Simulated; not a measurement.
# C2H8FNSi: molecular dynamics, part 2 of 2

Purpose: to follow the molecule's vibrations and see whether its bonds hold. The start is relaxed first. Runs: 209 steps of 0.5 fs under a Langevin thermostat at 3000 K; 301 steps of 0.5 fs under a Langevin thermostat at 2000 K. SMILES of the start: NC(F)C[SiH3].

UKS PBE0-D4/STO-3G. The steps go on from the part before.

## 8. The output, continued: dynamics from the start

Output, continued (excerpt; [...] marks lines left out):

```text
md step    85: t =    42.50 fs  T =  1346.1 K  F+E_penalty+E_count = -14102.02433817 eV  E_kin = 2.261903 eV  (27 SCF iters, 3 dispersion substeps)
[...]
md step   113: t =    56.50 fs  T =  1215.2 K  F+E_penalty+E_count = -14101.66022301 eV  E_kin = 2.041990 eV  (26 SCF iters, 3 dispersion substeps)
[...]
md step   141: t =    70.50 fs  T =  1195.6 K  F+E_penalty+E_count = -14101.85125753 eV  E_kin = 2.009007 eV  (26 SCF iters, 3 dispersion substeps)
[...]
md step   169: t =    84.50 fs  T =   888.6 K  F+E_penalty+E_count = -14101.34495055 eV  E_kin = 1.493225 eV  (25 SCF iters, 3 dispersion substeps)
[...]
md step   195: t =    97.50 fs  T =   991.3 K  F+E_penalty+E_count = -14101.32626348 eV  E_kin = 1.665746 eV  (26 SCF iters, 3 dispersion substeps)
md step   196: t =    98.00 fs  T =   926.4 K  F+E_penalty+E_count = -14101.17142831 eV  E_kin = 1.556653 eV  (28 SCF iters, 3 dispersion substeps)
```

## 9. The output, continued: dynamics from the start

Output, continued (excerpt; [...] marks lines left out):

```text
md step   197: t =    98.50 fs  T =   873.1 K  F+E_penalty+E_count = -14101.12060980 eV  E_kin = 1.467148 eV  (28 SCF iters, 3 dispersion substeps)
[...]
md step   219: t =   109.50 fs  T =  1021.8 K  F+E_penalty+E_count = -14101.36925113 eV  E_kin = 1.717050 eV  (27 SCF iters, 3 dispersion substeps)
[...]
md step   241: t =   120.50 fs  T =  1410.0 K  F+E_penalty+E_count = -14101.80037162 eV  E_kin = 2.369373 eV  (26 SCF iters, 3 dispersion substeps)
[...]
md step   263: t =   131.50 fs  T =  1313.6 K  F+E_penalty+E_count = -14101.52512593 eV  E_kin = 2.207304 eV  (25 SCF iters, 3 dispersion substeps)
[...]
md step   300: t =   150.00 fs  T =  1504.0 K  F+E_penalty+E_count = -14101.67078627 eV  E_kin = 2.527337 eV  (26 SCF iters, 3 dispersion substeps)
[...]
Atom 3 at     0.327072     0.653732    -0.222422 Å, force     0.538922    -1.445982     1.868055 eV/Å
Atom 4 at    -1.096412    -0.296490    -1.010228 Å, force     0.906425     0.528433    -2.177684 eV/Å
Atom 5 at     0.205266     0.887715     2.801511 Å, force    -0.431861     0.300744     0.264874 eV/Å
Atom 6 at     1.254585     1.777892     2.030250 Å, force     1.151392     7.198474    -2.042254 eV/Å
Atom 7 at     0.258378    -0.604537     1.787506 Å, force     0.050884    -1.369580    -2.841008 eV/Å
Atom 8 at     0.969266     1.240517    -0.887873 Å, force     0.980061    -1.372808    -0.479718 eV/Å
Atom 9 at    -0.050595     1.474272     0.284947 Å, force    -2.392909     2.349976     1.222052 eV/Å
Atom 10 at    -0.624154    -0.607911    -2.397377 Å, force    -0.501556    -0.268370     1.267260 eV/Å
Atom 11 at    -2.114765     0.700369    -1.244072 Å, force    -0.276368    -0.193541     0.286186 eV/Å
Atom 12 at    -1.620960    -1.451895    -0.296839 Å, force     0.316058     0.314994    -0.038262 eV/Å
Dipole moment:    -0.482291     0.208578    -0.124444 e Å
```

Wall time 19 min (1 thread of Arm Neoverse V1, shared host); peak memory 0.14 GiB.

## 10. Frames and traces

The trajectory, every 16 steps (energies from step 0):

```csv
time (fs),T (K),potential energy change (meV/atom)
0.0,1846,0.0
8.0,577,162.3
16.0,1040,129.3
24.0,1072,109.7
32.0,952,122.3
40.0,998,152.7
48.0,1063,121.1
56.0,1226,135.1
64.0,1075,162.4
72.0,1377,102.9
80.0,1130,122.3
88.0,1167,139.8
96.0,1396,110.1
104.0,909,177.4
112.0,1185,132.5
120.0,1501,113.7
128.0,823,200.2
136.0,1207,156.6
144.0,1767,103.5
150.5,1401,152.4
```

time (fs), T (K) and a bar:
```
      0.0       1846 ##############################
      6.5        843 ##
     13.0       1028 #######
     19.5       1048 ########
     26.0        761 
     32.5       1006 #######
     39.5        994 ######
     46.0        902 ####
     52.5        955 #####
     59.0        948 #####
     65.5       1154 ###########
     72.0       1377 #################
     78.5        848 ##
     85.0        906 ####
     91.5       1107 ##########
     98.0        926 #####
    104.5       1084 #########
    111.0       1194 ############
    118.0       1311 ###############
    124.5       1413 ##################
    131.0       1370 #################
    137.5       1180 ############
    144.0       1767 ############################
    150.5       1401 ##################
```

Maxima of the velocity power spectrum (cm⁻¹, relative height; resolution about 440 cm⁻¹): 500 (73), 1110 (100), 2600 (69), 3490 (69).

## 11. Positions and forces

Extended XYZ, with forces in eV/Å:

```xyz
13
time_fs=19.0 T=1199 dE=1.3907
N     0.817    0.794    2.081    1.268    0.286   -1.123
C     0.445   -0.213    0.984   -0.923   -0.881    1.757
F     1.416   -1.069    0.432    1.322    0.798    0.536
C    -0.133    0.447   -0.278    3.167   -0.226   -2.548
Si   -0.606   -0.765   -1.569   -1.171   -1.694   -3.090
H    -0.100    0.943    2.545   -0.815   -0.339    0.641
H     0.871    1.726    1.579    0.587   -0.110   -0.098
H    -0.113   -0.967    1.615   -1.200    0.680   -0.775
H     0.791    0.939   -0.746   -0.901   -0.906    0.787
H    -0.796    1.238   -0.445   -2.215    1.761    1.772
H    -1.153   -0.052   -2.796    0.948   -0.503    1.403
H    -1.721   -1.670   -1.276    0.465    0.429    0.492
H     0.499   -1.652   -1.992   -0.530    0.705    0.244
13
time_fs=37.5 T=1044 dE=1.5766
N     0.796    0.649    2.040    3.070    0.165   -5.175
C     0.329   -0.284    0.872    3.862   -2.099    3.620
F     1.519   -1.035    0.483   -1.621    0.876    0.816
C    -0.125    0.561   -0.227   -0.461    2.930   -4.575
Si   -0.652   -0.760   -1.522    0.443    0.733    2.131
H     0.146    0.820    2.757   -3.338    0.058    2.566
H     0.798    1.575    1.464    0.359   -1.030    1.669
H    -0.474   -1.047    1.168    0.682    0.933    0.111
H     0.585    1.374   -0.686   -0.652   -2.264    1.438
H    -0.877    1.181    0.267   -1.117   -0.088   -0.860
H    -0.861   -0.437   -2.861   -0.497    0.685   -1.264
H    -1.793   -1.220   -0.803   -0.662   -0.703   -0.438
H     0.409   -1.727   -1.486   -0.067   -0.196   -0.040
13
time_fs=56.5 T=1215 dE=1.7336
N     0.830    0.493    2.129    0.970    2.653    1.884
C     0.511   -0.216    0.950   -0.837   -1.437   -3.035
F     1.627   -1.014    0.692    0.808    0.297   -1.601
C    -0.196    0.633   -0.344    3.010    3.330    2.616
Si   -0.684   -0.696   -1.379   -1.758   -2.121   -5.648
H    -0.078    0.526    2.604   -0.867    0.766    1.193
H     1.062    1.495    1.857   -0.160   -0.507    0.433
H    -0.233   -1.002    1.234   -0.847    0.532   -0.038
H     0.430    1.495   -0.900   -0.981   -2.751    1.836
H    -1.046    1.203    0.083    0.254   -0.524    0.063
H    -0.546   -0.156   -2.861   -0.172   -1.319    2.445
H    -2.128   -1.038   -1.226    1.134    0.173    0.107
H     0.139   -1.913   -1.155   -0.553    0.906   -0.256
13
time_fs=75.0 T=1520 dE=1.0230
N     0.858    0.623    2.412   -2.633   -2.801   -0.795
C     0.541   -0.135    1.105    1.931   -1.792    0.002
F     1.698   -0.890    0.680   -1.239    1.196    0.617
C    -0.016    0.622   -0.174    1.936    0.723    0.343
Si   -0.859   -0.661   -1.422    2.481    0.901   -0.835
H    -0.093    1.074    2.490    0.323    0.684    0.768
H     1.508    1.362    2.231    1.693    2.451   -0.946
H    -0.180   -0.871    1.494   -0.761   -0.382   -0.114
H     0.982    1.190   -0.463   -2.662   -1.298   -0.594
H    -0.703    1.409    0.189   -0.110   -0.198   -0.300
H    -0.522   -0.363   -2.851   -0.440    0.105    1.252
H    -2.248   -0.947   -1.323   -0.703    0.529    0.368
H    -0.235   -1.934   -1.197    0.185   -0.117    0.232
13
time_fs=94.0 T=1309 dE=1.5199
N     0.943    0.752    2.456   -3.161   -6.990   -0.025
C     0.565   -0.216    1.237    0.599    4.078   -0.991
F     1.752   -0.690    0.738    1.648   -1.512    0.789
C     0.043    0.541   -0.069    2.652    1.407   -1.546
Si   -0.917   -0.497   -1.359   -0.715    1.272    2.090
H     0.198    1.405    2.625   -1.479    1.807   -0.170
H     1.729    1.155    2.077    4.117    3.227   -1.779
H    -0.154   -0.978    1.444   -1.080   -1.548    1.482
H     1.044    0.906   -0.598   -2.345   -0.684    1.435
H    -0.470    1.465    0.227   -0.420   -0.060   -0.242
H    -0.751   -0.040   -2.719    0.430   -0.334   -0.003
H    -2.254   -0.021   -0.975    0.145   -1.065   -0.467
H    -0.608   -1.894   -1.042   -0.390    0.403   -0.572
13
time_fs=113.0 T=1262 dE=1.7012
N     0.882    0.755    2.420   -5.594   -5.915    2.460
C     0.716   -0.140    1.265   -2.782    1.670   -2.763
F     1.922   -0.643    0.902    1.385   -0.887   -0.116
C     0.074    0.609   -0.084    2.929    0.119   -1.708
Si   -0.998   -0.383   -1.189    1.062   -1.690   -3.180
H     0.045    1.332    2.445   -0.883    1.175    0.215
H     1.621    1.249    2.176    6.790    5.479   -1.829
H    -0.064   -0.909    1.436    0.137   -0.602    0.865
H     0.879    0.984   -0.850   -0.916   -1.077    2.265
H    -0.518    1.498   -0.020   -0.437    1.183    1.694
H    -0.511   -0.019   -2.574   -1.000   -0.055    1.309
H    -2.391   -0.164   -1.044   -0.646    0.287    0.155
H    -0.781   -1.824   -1.248   -0.044    0.311    0.634
13
time_fs=131.5 T=1314 dE=1.8687
N     0.947    0.834    2.454   -0.920   -6.125   -0.293
C     0.833   -0.092    1.104   -0.633   -1.176    6.623
F     2.147   -0.682    0.976   -2.563    1.267   -0.799
C     0.156    0.719   -0.019    2.442   -2.884   -4.231
Si   -1.101   -0.372   -1.152    0.479    1.821    1.742
H     0.035    1.280    2.488   -2.008    0.787    0.072
H     1.489    1.527    2.084    3.866    5.224   -1.855
H     0.115   -0.838    1.688    1.176    0.475   -2.474
H     1.037    1.157   -0.571   -0.766   -0.947   -0.441
H    -0.243    1.617    0.298   -2.091    2.117    1.787
H    -0.834   -0.455   -2.573    0.213    0.143    0.188
H    -2.470    0.137   -0.938    0.783   -0.143   -0.229
H    -1.049   -1.655   -0.532    0.023   -0.559   -0.090
13
time_fs=150.5 T=1401 dE=1.9812
N     1.134    0.901    2.344    0.309   -5.676    0.710
C     0.972   -0.007    1.113    0.834   -1.037    2.147
F     2.211   -0.682    0.917   -1.484    0.671   -0.187
C     0.327    0.654   -0.222    0.539   -1.446    1.868
Si   -1.096   -0.296   -1.010    0.906    0.528   -2.178
H     0.205    0.888    2.801   -0.432    0.301    0.265
H     1.255    1.778    2.030    1.151    7.199   -2.042
H     0.258   -0.605    1.788    0.051   -1.370   -2.841
H     0.969    1.240   -0.888    0.980   -1.373   -0.480
H    -0.051    1.474    0.285   -2.393    2.350    1.222
H    -0.624   -0.608   -2.397   -0.502   -0.268    1.267
H    -2.115    0.700   -1.244   -0.276   -0.194    0.286
H    -1.621   -1.452   -0.297    0.316    0.315   -0.038
```

Reading of run 2. Against a set 2000 K the second half averages 1194 K with a spread of 201 K; 144 meV/atom has gone into potential energy, and a thermostat that acts over some 200 fs has not made it up in 150 fs. No bond forms or breaks.

## 12. Outcome

What follows sums up all 2 parts.

| quantity | value |
| --- | --- |
| relaxation of the start | 10 moves, 0.917 eV lower |
| run 1: length | 209 steps of 0.5 fs |
| run 1: temperature, first and last step | 2769 and 2841 K |
| run 1: temperature, second half | mean 2668 K, from 1933 to 3649 K |
| run 1: potential energy, second half | +281 meV/atom from this run's first step |
| run 1: bonds formed or broken | 0 |
| run 2: length | 301 steps of 0.5 fs |
| run 2: temperature, first and last step | 1846 and 1401 K |
| run 2: temperature, second half | mean 1194 K, from 808 to 1767 K |
| run 2: potential energy, second half | +144 meV/atom from this run's first step |
| run 2: bonds formed or broken | 0 |

What this shows: Mean temperatures of the second halves: 2668 K, 1194 K. No bond formed or broke in any run. 150 fs on 13 atoms is far too short and small for converged averages. The nuclei move classically, without zero-point motion, which matters most for hydrogen. The basis is very small, so the numbers are rough.
